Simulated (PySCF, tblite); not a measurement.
# C4H10GeN2: geometry, infrared bands and NMR shifts

What infrared bands and NMR shifts should C4H10GeN2 (`CC1=N[N]([GeH3])CC1`) show?

The runs use tblite 0.8.0 and PySCF 2.14.0, with density-fitted response routines of our own; the level of theory stands in each step. All values are computed, except where a source is named. Atoms count from 0, in the outputs and in this text.

### Step 1. The starting structure

17 atoms, charge 0, multiplicity 1; geometry from: force field or distance geometry start.

Bonds of the start (Å): C0–C1 1.46, C1–N2 1.29, N2–N3 1.38, N3–Ge4 1.86, N3–C5 1.48, C5–C6 1.50, C6–C1 1.51, C0–H7 1.12, C0–H8 1.12, C0–H9 1.09, Ge4–H10 1.56, Ge4–H11 1.57, Ge4–H12 1.55, C5–H13 1.11, C5–H14 1.11, C6–H15 1.10, C6–H16 1.09.

### Step 2. Relaxing the molecule with GFN2-xTB

The job: settings as JSON, then the geometry in Å.

```
{"job": {"kind": "relax", "xc": "GFN2-xTB", "basis": "xTB"}, "charge": 0, "multiplicity": 1}
C     -2.580300    -0.004300    -0.784800
C     -1.181400     0.024800    -0.352800
N     -0.113000     0.306500    -1.019900
N      1.025400     0.217200    -0.237800
Ge     2.780000    -0.157400    -0.738900
C      0.528700     0.460600     1.131800
C     -0.755400    -0.316100     1.060000
H     -3.102900    -0.918600    -0.400400
H     -3.083000     0.842300    -0.241000
H     -2.722700     0.101700    -1.857100
H      3.493400     1.205100    -1.009100
H      3.529200    -0.875800     0.432600
H      2.825900    -1.063900    -1.998600
H      1.175300    -0.007700     1.896500
H      0.331700     1.539500     1.304300
H     -1.533800     0.060300     1.741900
H     -0.624100    -1.402100     1.063500
```

On the command line:

```bash
> OMP_NUM_THREADS=1 python probes_run.py task.json out
```

The driver reads the jobs from task.json and runs them one after another.

Output:

```text
step      E/eV     max force
  0    -582.08004    2.138
  1    -582.25136    1.364
  2    -582.34606    0.768
  3    -582.45318    0.863
  4    -582.48838    0.479
  5    -582.50850    0.330
  6    -582.53070    0.334
  7    -582.54967    0.358
  8    -582.56511    0.257
  9    -582.57877    0.291
 10    -582.59339    0.329
 11    -582.60867    0.351
 12    -582.62211    0.271
 13    -582.63294    0.225
 14    -582.64211    0.219
 15    -582.65021    0.207
 16    -582.65761    0.203
 17    -582.66412    0.191
 18    -582.66962    0.187
 19    -582.67485    0.180
 20    -582.68061    0.184
 21    -582.68756    0.206
 22    -582.69610    0.201
 23    -582.70577    0.300
 24    -582.71530    0.293
 25    -582.72415    0.225
 26    -582.73225    0.220
 27    -582.73881    0.206
 28    -582.74383    0.191
 29    -582.74809    0.147
 30    -582.75270    0.174
 31    -582.75855    0.181
 32    -582.76554    0.296
 33    -582.77242    0.282
 34    -582.77757    0.147
 35    -582.78072    0.124
 36    -582.78269    0.132
 37    -582.78425    0.176
 38    -582.78568    0.120
 39    -582.78688    0.076
 40    -582.78742    0.067
 41    -582.78834    0.094
 42    -582.78940    0.102
 43    -582.79064    0.079
 44    -582.79160    0.074
 45    -582.79232    0.065
 46    -582.79299    0.060
 47    -582.79377    0.082
 48    -582.79466    0.095
 49    -582.79565    0.090
 50    -582.79677    0.100
 51    -582.79810    0.092
 52    -582.79947    0.075
 53    -582.80062    0.072
 54    -582.80155    0.077
 55    -582.80265    0.097
 56    -582.80435    0.119
 57    -582.80665    0.133
 58    -582.80802    0.205
 59    -582.81091    0.124
 60    -582.81276    0.102
 61    -582.81650    0.100
 62    -582.81831    0.101
 63    -582.82089    0.096
 64    -582.82207    0.117
 65    -582.82343    0.102
 66    -582.82556    0.104
 67    -582.82814    0.110
 68    -582.82977    0.106
 69    -582.83094    0.084
 70    -582.83172    0.058
 71    -582.83242    0.060
 72    -582.83296    0.049
 73    -582.83338    0.059
 74    -582.83371    0.033
 75    -582.83398    0.033
 76    -582.83414    0.033
 77    -582.83434    0.032
 78    -582.83454    0.032
 79    -582.83474    0.041
 80    -582.83491    0.038
 81    -582.83505    0.030
 82    -582.83520    0.034
 83    -582.83540    0.040
 84    -582.83564    0.035
 85    -582.83590    0.039
 86    -582.83617    0.044
 87    -582.83649    0.045
 88    -582.83692    0.052
 89    -582.83749    0.062
 90    -582.83811    0.069
 91    -582.83858    0.053
 92    -582.83885    0.031
 93    -582.83901    0.028
 94    -582.83913    0.025
 95    -582.83924    0.025
 96    -582.83935    0.027
 97    -582.83943    0.018
 98    -582.83946    0.011
 99    -582.83948    0.010
100    -582.83949    0.010
```

Step by step: (not every step is listed)

```csv
step,energy from step 0 (eV),largest force (eV/Å)
0,0.0000,2.1379
1,-0.1713,1.3635
2,-0.2660,0.7677
3,-0.3731,0.8632
4,-0.4083,0.4788
5,-0.4285,0.3299
6,-0.4507,0.3340
7,-0.4696,0.3576
8,-0.4851,0.2570
16,-0.5776,0.2028
24,-0.6353,0.2932
32,-0.6855,0.2958
40,-0.7074,0.0666
48,-0.7146,0.0948
56,-0.7243,0.1193
64,-0.7420,0.1169
72,-0.7529,0.0486
80,-0.7549,0.0381
88,-0.7569,0.0517
95,-0.7592,0.0249
96,-0.7593,0.0273
97,-0.7594,0.0184
98,-0.7594,0.0110
99,-0.7594,0.0104
100,-0.7594,0.0097
```

Distances of close pairs at the start and the end, largest changes first:

```csv
bond,before (Å),after (Å),change (Å)
Ge4–H12,1.553,1.482,-0.071
Ge4–H11,1.565,1.499,-0.066
Ge4–H10,1.562,1.507,-0.054
N3–Ge4,1.863,1.809,-0.054
C0–H8,1.125,1.090,-0.035
C5–C6,1.502,1.534,+0.031
C0–H7,1.121,1.091,-0.030
N2–N3,1.384,1.357,-0.027
```

The end geometry stands in the next job.

### Step 3. Harmonic vibrations with GFN2-xTB

The job: settings as JSON, then the geometry in Å.

```
{"job": {"kind": "ir", "xc": "GFN2-xTB", "basis": "xTB"}, "charge": 0, "multiplicity": 1}
C     -2.461519    -0.174722    -0.907370
C     -1.119285    -0.102838    -0.278541
N     -0.028386    -0.206496    -0.923724
N      1.044333    -0.149558    -0.094803
Ge     2.666107     0.063668    -0.867459
C      0.624311     0.111632     1.287758
C     -0.907143     0.074771     1.213261
H     -2.979422    -1.081787    -0.593647
H     -3.067851     0.678869    -0.605675
H     -2.360070    -0.182260    -1.988458
H      3.140971     1.491978    -0.792431
H      3.632378    -0.784905    -0.097481
H      2.474508    -0.386297    -2.266158
H      1.040812    -0.655992     1.946232
H      0.998947     1.087302     1.616779
H     -1.372785     0.993387     1.574918
H     -1.332905    -0.764722     1.766889
```

Output:

```text
mode    cm-1     km/mol
  1      43.2      4.20
  2      85.5      1.07
  3     117.4      0.09
  4     128.3      1.36
  5     139.1      3.29
  6     265.8      2.08
  7     311.1      0.47
  8     343.3     35.83
  9     481.9      1.11
 10     532.5    108.99
 11     570.4     83.08
 12     622.0     17.14
 13     745.8    335.87
 14     792.6    148.01
 15     825.2      7.35
 16     844.3     71.01
 17     853.9    127.74
 18     899.0      3.75
 19     977.1      1.93
 20    1006.7      5.02
 21    1033.3     23.33
 22    1061.5     11.26
 23    1081.1     36.90
 24    1119.4     28.23
 25    1139.5    192.00
 26    1196.0      6.81
 27    1221.5      0.86
 28    1299.7     37.30
 29    1309.7     86.59
 30    1395.5     14.04
 31    1462.4      1.80
 32    1467.3      5.97
 33    1471.8      4.67
 34    1491.5      0.09
 35    1702.0     27.90
 36    1926.0    305.74
 37    2007.2    403.85
 38    2147.6    324.55
 39    2894.4     43.64
 40    2936.8     47.94
 41    2953.4     46.00
 42    2976.0     37.70
 43    2986.7     31.88
 44    3008.0     42.23
 45    3061.4     16.00
```

The strongest bands and the atoms that carry them (share of the mass-weighted mode):

```csv
cm⁻¹,km/mol,atoms
532,109.0,"H10 57 %, H11 26 %"
746,335.9,"H12 41 %, H11 37 %, H10 18 %"
793,148.0,"H12 58 %, H10 22 %, H11 18 %"
854,127.7,"H11 34 %, H10 34 %"
1140,192.0,"N2 36 %, N3 32 %, H13 15 %"
1926,305.7,H10 91 %
2007,403.9,H11 89 %
2148,324.6,H12 93 %
```

### Step 4. Nuclear shieldings: PBE0/pcSseg-1

Settings changed since step 3:

```diff
@@ -1,2 +1,2 @@
-{"job": {"kind": "ir", "xc": "GFN2-xTB", "basis": "xTB"}, "charge": 0, "multiplicity": 1}
+{"job": {"kind": "nmr", "xc": "PBE0", "basis": "pcSseg-1"}, "charge": 0, "multiplicity": 1}
 C     -2.461519    -0.174722    -0.907370
```

Level: GIAO PBE0/pcSseg-1 NMR shielding, non-relativistic, gas phase.

Output:

```text
coarse grid: 63096 points
cycle   1  E = -2344.0155951162  dE =  2.895e-01  |g| = 8.847e-01  |ddm| = 3.888e+00
cycle   2  E = -2344.0049471730  dE =  1.065e-02  |g| = 8.696e-01  |ddm| = 9.576e-01
cycle   3  E = -2344.0767565095  dE = -7.181e-02  |g| = 1.158e-01  |ddm| = 5.773e-01
cycle   4  E = -2344.0777355163  dE = -9.790e-04  |g| = 7.980e-02  |ddm| = 1.395e-01
cycle   5  E = -2344.0791228170  dE = -1.387e-03  |g| = 1.192e-02  |ddm| = 7.587e-02
cycle   6  E = -2344.0791543843  dE = -3.157e-05  |g| = 3.264e-03  |ddm| = 1.260e-02
cycle   7  E = -2344.0791566927  dE = -2.308e-06  |g| = 7.089e-04  |ddm| = 3.199e-03
final grid: 133576 points
cycle   8  E = -2344.0791889528  dE =  7.470e-08  |g| = 1.069e-03  |ddm| = 2.084e-03
cycle   9  E = -2344.0791885607  dE =  3.921e-07  |g| = 1.759e-03  |ddm| = 2.203e-03
cycle  10  E = -2344.0791891845  dE = -6.238e-07  |g| = 1.358e-04  |ddm| = 1.374e-03
cycle  11  E = -2344.0791891881  dE = -3.606e-09  |g| = 4.203e-05  |ddm| = 1.248e-04
cycle  12  E = -2344.0791891885  dE = -3.843e-10  |g| = 9.752e-06  |ddm| = 4.627e-05
converged SCF energy = -2344.0791891885

GIAO shielding tensors (ppm)
atom      isotropic    diamagn.    paramagn.     s11        s22        s33       span
  0 C      169.190     246.754     -77.564    153.219    164.535    189.817     36.599
  1 C       43.771     258.220    -214.449    -50.619     78.674    103.258    153.877
  2 N     -115.496     326.142    -441.637   -384.901    -86.767    125.181    510.082
  3 N      141.734     333.094    -191.360     70.019     90.850    264.333    194.314
  4 Ge    1476.188    2755.957   -1279.769   1367.754   1409.481   1651.328    283.575
  5 C      135.452     244.234    -108.782    100.312    131.446    174.596     74.284
  6 C      147.330     253.599    -106.269    115.127    152.461    174.402     59.275
  7 H       29.888      28.194       1.694     25.743     27.733     36.189     10.446
  8 H       30.003      28.572       1.431     25.922     28.192     35.896      9.975
  9 H       29.314      28.833       0.481     24.945     28.109     34.889      9.944
 10 H       27.096      28.919      -1.823     20.182     22.571     38.535     18.353
 11 H       27.224      28.985      -1.761     20.281     22.839     38.553     18.272
 12 H       26.971      29.311      -2.340     20.026     23.071     37.816     17.790
 13 H       27.989      30.308      -2.319     22.670     27.436     33.861     11.191
 14 H       28.248      30.678      -2.429     22.428     28.294     34.022     11.594
 15 H       29.020      31.390      -2.370     24.695     27.803     34.561      9.866
 16 H       28.960      31.210      -2.250     24.419     27.742     34.720     10.301
```

It took 25 s on 1 thread of Arm Neoverse V2, shared host; peak memory 0.79 GiB.

The references, computed at this level on geometries of the same kind, shield at (ppm): 1H TMS 31.72, 13C TMS 186.9, 15N NH3 267.7, 73Ge GeMe4 1331. Their shielding less the atom's gives the shift. The references are single molecules in the gas phase, so shifts against H2O, NH3, PH3, H3PO4 or CFCl3 are not on the usual liquid scales and can be off by tens of ppm. Atoms listed in one row are averaged.

```csv
atoms,environment,σ (ppm),δ (ppm)
C1,C=N carbon,43.8,143.2
C5,sp3 CH2 bonded to N,135.5,51.5
C6,sp3 CH2 in a ring,147.3,39.6
C0,methyl carbon,169.2,17.7
"H10, H11, H12",hydrogen on a germanium bonded to N,27.10,4.62
"H13, H14",hydrogen on an sp3 CH2 bonded to N,28.12,3.60
"H15, H16",hydrogen on an sp3 CH2 in a ring,28.99,2.73
"H7, H8, H9",hydrogen on a methyl carbon,29.74,1.98
N2,imine nitrogen,-115.5,383.2
N3,"nitrogen bonded to C, Ge, N, in a 5-membered ring",141.7,126.0
Ge4,"germanium bonded to N, 3 H",1476,-145
```

Charges from the same density, by scheme (e):

```csv
atoms,Mulliken,IAO,Hirshfeld,ESP fit
C0,-0.16,-0.43,-0.12,-0.65
C1,-0.06,0.09,0.04,0.59
N2,-0.19,-0.19,-0.13,-0.56
N3,-0.74,-0.36,-0.13,-0.06
Ge4,0.53,0.64,0.35,0.38
C5,0.10,-0.17,-0.03,0.01
C6,-0.28,-0.30,-0.08,-0.21
```

Mayer bond orders: C0–C1 1.07, C1–N2 1.81, N2–N3 1.05, N3–Ge4 0.77, N3–C5 0.86, C5–C6 1.05, C6–C1 0.96.

Ring of atoms C1, N2, N3, C5, C6: NICS(0) -2.9, NICS(1) -2.6, NICS(1)zz -2.8 ppm (means of both faces).

### Step 5. Outcome

| quantity | value |
| --- | --- |
| strongest single infrared mode (GFN2-xTB) | 2007 cm⁻¹, 404 km/mol |
| zero-point energy (GFN2-xTB) | 81.4 kcal/mol |
| 13C shifts against TMS (PBE0/pcSseg-1) | 143.2, 51.5, 39.6, 17.7 ppm |
| 1H shifts against TMS (PBE0/pcSseg-1, means over atoms taken as alike) | 4.62, 3.60, 2.73, 1.98 ppm |
| 15N shifts against NH3 (PBE0/pcSseg-1) | 383.2, 126.0 ppm |
| 73Ge shifts against GeMe4 (PBE0/pcSseg-1) | -145 ppm |

In words: The optimisation took 100 steps and gained 0.759 eV; among the close pairs (by a distance rule), Ge4–H12 changed most, from 1.553 to 1.482 Å. All 45 modes are real, so the xTB geometry is a minimum. The strongest single mode, at 2007 cm⁻¹, moves mainly H11. Unscaled tight-binding wavenumbers are off by several per cent, some by more. Its intensities can rank the bands wrongly. At PBE0/pcSseg-1: Shielding is most anisotropic at N2 (span 510 ppm, paramagnetic term -442 ppm). Spin-orbit coupling is left out, which matters for shieldings and couplings at and beside the heavy atoms.
